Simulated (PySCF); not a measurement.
# C₃H₆B₂: NMR shifts at several levels of theory, part 2 of 2

PySCF 2.14.0. Atoms count from 0. Earlier steps stand in the parts before.

### 9 Shielding tensors: KT2/pcSseg-2

What the job is given:

```
{"job": {"kind": "nmr", "xc": "KT2", "basis": "pcSseg-2", "pop": false}, "charge": 0, "multiplicity": 1}
B     -1.841667     0.578516     0.328708
C     -1.012259     0.634010    -0.990386
B      0.028147    -0.529384    -0.845138
C      1.363246    -0.327093    -0.150204
C      2.435172    -0.169893     0.410998
H     -1.505914     1.225001     1.293906
H     -2.808226    -0.143610     0.420826
H     -1.656090     0.423452    -1.858128
H     -0.479197     1.594410    -1.066387
H     -0.232897    -1.637221    -1.255267
H      3.380316    -0.032623     0.905957
```

Method: GIAO KT2/pcSseg-2 NMR shielding, non-relativistic, gas phase.

Log:

```text
coarse grid: 9152 points
cycle   1  E = -170.6168725315  dE =  2.052e-01  |g| = 5.371e-01  |ddm| = 3.206e+00
cycle   2  E = -170.4893781817  dE =  1.275e-01  |g| = 8.409e-01  |ddm| = 1.068e+00
cycle   3  E = -170.6620404664  dE = -1.727e-01  |g| = 3.508e-01  |ddm| = 7.406e-01
cycle   4  E = -170.6973228673  dE = -3.528e-02  |g| = 5.814e-02  |ddm| = 2.622e-01
cycle   5  E = -170.6982840746  dE = -9.612e-04  |g| = 1.342e-02  |ddm| = 5.791e-02
cycle   6  E = -170.6983334937  dE = -4.942e-05  |g| = 5.043e-03  |ddm| = 1.830e-02
cycle   7  E = -170.6983405987  dE = -7.105e-06  |g| = 1.506e-03  |ddm| = 5.018e-03
final grid: 88272 points
cycle   8  E = -170.7169906440  dE = -2.748e-04  |g| = 7.038e-03  |ddm| = 4.165e-01
cycle   9  E = -170.7169767085  dE =  1.394e-05  |g| = 9.591e-03  |ddm| = 1.629e-02
cycle  10  E = -170.7169960389  dE = -1.933e-05  |g| = 5.371e-03  |ddm| = 9.566e-03
cycle  11  E = -170.7170037944  dE = -7.755e-06  |g| = 9.648e-04  |ddm| = 4.134e-03
cycle  12  E = -170.7170040460  dE = -2.516e-07  |g| = 2.749e-04  |ddm| = 8.564e-04
cycle  13  E = -170.7170040687  dE = -2.266e-08  |g| = 5.711e-05  |ddm| = 3.006e-04
cycle  14  E = -170.7170040696  dE = -9.065e-10  |g| = 1.628e-05  |ddm| = 6.511e-05
converged SCF energy = -170.7170040696

GIAO shielding tensors (ppm)
atom      isotropic    diamagn.    paramagn.     s11        s22        s33       span
  0 B       13.236     192.818    -179.582    -55.384    -29.978    125.070    180.454
  1 C      113.476     244.690    -131.214     11.028    135.230    194.169    183.140
  2 B       35.466     193.397    -157.931    -37.538     19.929    124.008    161.546
  3 C       80.602     264.342    -183.740    -16.967    -13.816    272.590    289.557
  4 C       50.624     266.389    -215.765     16.407     34.487    100.977     84.570
  5 H       23.617      30.301      -6.684     16.478     26.461     27.913     11.435
  6 H       23.543      28.755      -5.211     16.898     26.776     26.957     10.059
  7 H       26.550      27.723      -1.173     25.303     25.967     28.380      3.077
  8 H       26.910      30.454      -3.544     25.159     25.464     30.107      4.947
  9 H       24.613      27.872      -3.259     21.905     25.017     26.916      5.011
 10 H       25.564      32.019      -6.455     23.902     24.689     28.101      4.199
```

Wall time 31 s (1 thread of Arm Neoverse V2, shared host); peak memory 0.79 GiB.

In short: δ C4 131.7, C3 101.7, C1 68.8, B0 85.1, H5 7.60, H9 6.56 ppm (means over like atoms).

### 10 Nuclear shieldings: KT3/pcSseg-2

Same as in step 9 but for these lines:

```diff
@@ -1,2 +1,2 @@
-{"job": {"kind": "nmr", "xc": "KT2", "basis": "pcSseg-2", "pop": false}, "charge": 0, "multiplicity": 1}
+{"job": {"kind": "nmr", "xc": "KT3", "basis": "pcSseg-2", "pop": false}, "charge": 0, "multiplicity": 1}
 B     -1.841667     0.578516     0.328708
```

Level: GIAO KT3/pcSseg-2 NMR shielding, non-relativistic, gas phase.

Log:

```text
coarse grid: 9152 points
cycle   1  E = -170.3941662030  dE =  1.921e-01  |g| = 5.441e-01  |ddm| = 2.968e+00
cycle   2  E = -170.2654113516  dE =  1.288e-01  |g| = 8.428e-01  |ddm| = 1.109e+00
cycle   3  E = -170.4417962875  dE = -1.764e-01  |g| = 3.538e-01  |ddm| = 7.828e-01
cycle   4  E = -170.4770276701  dE = -3.523e-02  |g| = 5.882e-02  |ddm| = 2.516e-01
cycle   5  E = -170.4779954608  dE = -9.678e-04  |g| = 1.306e-02  |ddm| = 6.019e-02
cycle   6  E = -170.4780431780  dE = -4.772e-05  |g| = 4.855e-03  |ddm| = 1.824e-02
cycle   7  E = -170.4780496321  dE = -6.454e-06  |g| = 1.492e-03  |ddm| = 4.952e-03
final grid: 88272 points
cycle   8  E = -170.4931447801  dE = -2.355e-04  |g| = 3.075e-03  |ddm| = 3.352e-01
cycle   9  E = -170.4931382476  dE =  6.533e-06  |g| = 5.515e-03  |ddm| = 6.218e-03
cycle  10  E = -170.4931452172  dE = -6.970e-06  |g| = 2.451e-03  |ddm| = 4.878e-03
cycle  11  E = -170.4931467748  dE = -1.558e-06  |g| = 6.245e-04  |ddm| = 1.890e-03
cycle  12  E = -170.4931468813  dE = -1.065e-07  |g| = 1.558e-04  |ddm| = 5.721e-04
cycle  13  E = -170.4931468882  dE = -6.862e-09  |g| = 3.725e-05  |ddm| = 1.551e-04
cycle  14  E = -170.4931468886  dE = -3.920e-10  |g| = 8.719e-06  |ddm| = 4.499e-05
converged SCF energy = -170.4931468886

GIAO shielding tensors (ppm)
atom      isotropic    diamagn.    paramagn.     s11        s22        s33       span
  0 B       17.317     192.768    -175.451    -49.729    -22.176    123.856    173.585
  1 C      118.845     244.829    -125.984     24.535    138.610    193.391    168.855
  2 B       37.428     193.750    -156.322    -32.880     22.411    122.753    155.633
  3 C       83.139     268.230    -185.091    -14.075    -11.001    274.494    288.568
  4 C       55.305     268.923    -213.618     17.745     35.839    112.330     94.585
  5 H       24.072      30.936      -6.864     17.246     26.766     28.205     10.959
  6 H       24.010      29.229      -5.219     17.680     27.070     27.278      9.598
  7 H       27.007      27.613      -0.605     25.593     26.592     28.837      3.244
  8 H       27.341      30.608      -3.267     25.666     25.985     30.372      4.706
  9 H       24.943      28.482      -3.540     22.307     25.348     27.172      4.865
 10 H       26.031      31.412      -5.381     24.169     24.940     28.986      4.817
```

Wall time 31 s (1 thread of Arm Neoverse V2, shared host); peak memory 0.79 GiB.

This run: δ C4 126.0, C3 98.2, C1 62.5, B0 81.3, H5 7.31, H9 6.41 ppm (means over like atoms).

### 11 Nuclear shieldings: B97-D/pcSseg-2

Same as in step 10 but for these lines:

```diff
@@ -1,2 +1,2 @@
-{"job": {"kind": "nmr", "xc": "KT3", "basis": "pcSseg-2", "pop": false}, "charge": 0, "multiplicity": 1}
+{"job": {"kind": "nmr", "xc": "B97-D", "basis": "pcSseg-2", "pop": false}, "charge": 0, "multiplicity": 1}
 B     -1.841667     0.578516     0.328708
```

Level: GIAO B97-D/pcSseg-2 NMR shielding, non-relativistic, gas phase.

Log:

```text
coarse grid: 9152 points
cycle   1  E = -167.3839719302  dE =  1.689e-01  |g| = 5.624e-01  |ddm| = 2.331e+00
cycle   2  E = -167.2562869302  dE =  1.277e-01  |g| = 8.594e-01  |ddm| = 1.141e+00
cycle   3  E = -167.4326048506  dE = -1.763e-01  |g| = 3.605e-01  |ddm| = 7.876e-01
cycle   4  E = -167.4683032570  dE = -3.570e-02  |g| = 6.995e-02  |ddm| = 2.729e-01
cycle   5  E = -167.4696315025  dE = -1.328e-03  |g| = 1.546e-02  |ddm| = 6.266e-02
cycle   6  E = -167.4696917026  dE = -6.020e-05  |g| = 6.338e-03  |ddm| = 2.049e-02
cycle   7  E = -167.4697028574  dE = -1.115e-05  |g| = 1.628e-03  |ddm| = 5.838e-03
cycle   8  E = -167.4697037052  dE = -8.479e-07  |g| = 3.030e-04  |ddm| = 1.809e-03
final grid: 88272 points
cycle   9  E = -167.4737242706  dE = -1.166e-04  |g| = 5.614e-03  |ddm| = 1.401e-01
cycle  10  E = -167.4737082848  dE =  1.599e-05  |g| = 8.969e-03  |ddm| = 1.197e-02
cycle  11  E = -167.4737271853  dE = -1.890e-05  |g| = 4.545e-03  |ddm| = 8.612e-03
cycle  12  E = -167.4737327081  dE = -5.523e-06  |g| = 5.488e-04  |ddm| = 2.989e-03
cycle  13  E = -167.4737327886  dE = -8.048e-08  |g| = 1.738e-04  |ddm| = 5.540e-04
cycle  14  E = -167.4737327963  dE = -7.709e-09  |g| = 5.704e-05  |ddm| = 1.713e-04
cycle  15  E = -167.4737327972  dE = -8.890e-10  |g| = 1.556e-05  |ddm| = 5.805e-05
converged SCF energy = -167.4737327972

GIAO shielding tensors (ppm)
atom      isotropic    diamagn.    paramagn.     s11        s22        s33       span
  0 B       13.898     192.722    -178.824    -54.779    -25.697    122.170    176.949
  1 C      115.267     245.073    -129.806     18.349    135.263    192.189    173.840
  2 B       33.047     195.715    -162.668    -38.106     16.195    121.053    159.160
  3 C       76.591     262.649    -186.058    -24.561    -20.499    274.832    299.394
  4 C       48.387     265.259    -216.872      6.624     26.876    111.660    105.036
  5 H       24.028      30.596      -6.567     17.033     26.820     28.232     11.199
  6 H       23.976      29.332      -5.356     17.481     27.098     27.348      9.866
  7 H       27.079      27.743      -0.664     25.674     26.690     28.874      3.200
  8 H       27.401      30.385      -2.984     25.770     26.037     30.395      4.624
  9 H       24.894      29.060      -4.166     21.998     25.478     27.206      5.209
 10 H       26.282      33.101      -6.820     24.519     25.204     29.123      4.604
```

It took 31 s on 1 thread of Arm Neoverse V2, shared host; peak memory 0.79 GiB.

Key values: δ C4 130.6, C3 102.4, C1 63.8, B0 82.5, H5 7.39, H9 6.50 ppm (means over like atoms).

### 12 Shielding tensors: B3LYP/pcSseg-2

Same as in step 11 but for these lines:

```diff
@@ -1,2 +1,2 @@
-{"job": {"kind": "nmr", "xc": "B97-D", "basis": "pcSseg-2", "pop": false}, "charge": 0, "multiplicity": 1}
+{"job": {"kind": "nmr", "xc": "B3LYP", "basis": "pcSseg-2", "pop": false}, "charge": 0, "multiplicity": 1}
 B     -1.841667     0.578516     0.328708
```

Level: GIAO B3LYP/pcSseg-2 NMR shielding, non-relativistic, gas phase.

Log:

```text
coarse grid: 9152 points
cycle   1  E = -167.5484215423  dE =  2.378e-01  |g| = 4.760e-01  |ddm| = 2.241e+00
cycle   2  E = -167.5120843251  dE =  3.634e-02  |g| = 5.901e-01  |ddm| = 9.231e-01
cycle   3  E = -167.5967110177  dE = -8.463e-02  |g| = 2.008e-01  |ddm| = 5.212e-01
cycle   4  E = -167.6068601603  dE = -1.015e-02  |g| = 4.505e-02  |ddm| = 1.756e-01
cycle   5  E = -167.6073824159  dE = -5.223e-04  |g| = 8.980e-03  |ddm| = 3.872e-02
cycle   6  E = -167.6074028207  dE = -2.040e-05  |g| = 2.925e-03  |ddm| = 1.060e-02
cycle   7  E = -167.6074051204  dE = -2.300e-06  |g| = 5.592e-04  |ddm| = 2.995e-03
final grid: 88272 points
cycle   8  E = -167.6199929055  dE = -5.892e-05  |g| = 4.978e-03  |ddm| = 3.866e-02
cycle   9  E = -167.6199900478  dE =  2.858e-06  |g| = 5.972e-03  |ddm| = 9.734e-03
cycle  10  E = -167.6199989564  dE = -8.909e-06  |g| = 9.058e-04  |ddm| = 5.139e-03
cycle  11  E = -167.6199990550  dE = -9.858e-08  |g| = 6.579e-04  |ddm| = 9.911e-04
cycle  12  E = -167.6199991646  dE = -1.095e-07  |g| = 1.058e-04  |ddm| = 4.936e-04
cycle  13  E = -167.6199991677  dE = -3.167e-09  |g| = 2.120e-05  |ddm| = 1.261e-04
cycle  14  E = -167.6199991678  dE = -1.096e-10  |g| = 3.049e-06  |ddm| = 1.462e-05
converged SCF energy = -167.6199991678

GIAO shielding tensors (ppm)
atom      isotropic    diamagn.    paramagn.     s11        s22        s33       span
  0 B        6.471     190.546    -184.075    -67.730    -35.982    123.126    190.856
  1 C      114.759     242.880    -128.120     13.655    136.913    193.710    180.055
  2 B       26.603     193.117    -166.514    -50.698      8.604    121.904    172.602
  3 C       77.116     262.443    -185.327    -33.276    -27.544    292.169    325.446
  4 C       41.724     263.553    -221.829     -1.882     19.784    107.270    109.151
  5 H       23.881      30.178      -6.297     16.628     26.779     28.234     11.606
  6 H       23.844      29.174      -5.330     17.110     27.107     27.315     10.205
  7 H       27.179      28.008      -0.829     25.632     27.034     28.871      3.239
  8 H       27.501      30.240      -2.739     25.763     26.349     30.391      4.628
  9 H       24.851      28.908      -4.058     21.736     25.395     27.420      5.684
 10 H       26.253      33.090      -6.837     24.504     25.167     29.086      4.582
```

Run time: 22 s. Hardware: 1 thread of Arm Neoverse V2, shared host; peak memory 1 GiB.

This run: δ C4 137.5, C3 102.1, C1 64.4, B0 89.9, H5 7.53, H9 6.54 ppm (means over like atoms).

### 13 Comparing the runs: NMR shifts

Shifts (ppm) of some atoms, chosen among heavy atoms and hydrogens apart, means over like atoms, with basis size and wall time:

| run | C4 | C3 | C1 | H5 | H7 | B0 | B2 | functions | time |
| --- | --- | --- | --- | --- | --- | --- | --- | --- | --- |
| HF/pcSseg-2 | 143.1 | 82.2 | 46.9 | 7.08 | 3.16 | 82.4 | 67.4 | 264 | 12 s |
| LDA/pcSseg-2 | 149.8 | 116.8 | 82.3 | 8.19 | 5.01 | 99.5 | 73.8 | 264 | 25 s |
| PBE/pcSseg-2 | 139.5 | 109.1 | 72.4 | 7.80 | 4.59 | 90.5 | 68.2 | 264 | 31 s |
| BLYP/pcSseg-2 | 136.2 | 107.3 | 69.7 | 7.60 | 4.32 | 89.7 | 68.1 | 264 | 30 s |
| BP86/pcSseg-2 | 138.7 | 108.1 | 71.2 | 7.73 | 4.51 | 88.9 | 67.3 | 264 | 32 s |
| OPBE/pcSseg-2 | 133.2 | 104.1 | 65.9 | 7.62 | 4.50 | 83.6 | 63.7 | 264 | 32 s |
| KT2/pcSseg-2 | 131.7 | 101.7 | 68.8 | 7.60 | 4.45 | 85.1 | 62.8 | 264 | 31 s |
| KT3/pcSseg-2 | 126.0 | 98.2 | 62.5 | 7.31 | 4.18 | 81.3 | 61.2 | 264 | 31 s |
| B97-D/pcSseg-2 | 130.6 | 102.4 | 63.8 | 7.39 | 4.16 | 82.5 | 63.3 | 264 | 31 s |
| B3LYP/pcSseg-2 | 137.5 | 102.1 | 64.4 | 7.53 | 4.05 | 89.9 | 69.8 | 264 | 22 s |

### 14 Outcome

What follows sums up all 2 parts.

```
                                                            quantity                       value
                                                         point group                          C1
                                rotational constants (main isotopes)       13.27, 2.70, 2.48 GHz
                                ¹³C shifts against TMS (HF/pcSseg-2)       143.1, 82.2, 46.9 ppm
¹H shifts against TMS (HF/pcSseg-2, means over atoms taken as alike)  7.08, 6.16, 5.59, 3.16 ppm
                           ¹¹B shifts against BF3·OEt2 (HF/pcSseg-2)              82.4, 67.4 ppm
                                            range of the shift of C1            46.9 to 82.3 ppm
```

**Reading.** Single values in the summary come from the first run of each kind that ended normally (HF/pcSseg-2), which need not be the best level. Over 8 steps the energy fell by 0.289 eV; of the close pairs, C3–C4 changed most, 1.169 to 1.220 Å. No frequency check was run at this level, so the end point may be a saddle. At HF/pcSseg-2: The largest span, 363 ppm, is at C3, where the paramagnetic term is -153 ppm. In ppm, C1 moves most: its shift spreads over 35.4 ppm, from 46.9 (HF/pcSseg-2) to 82.3 (LDA/pcSseg-2).
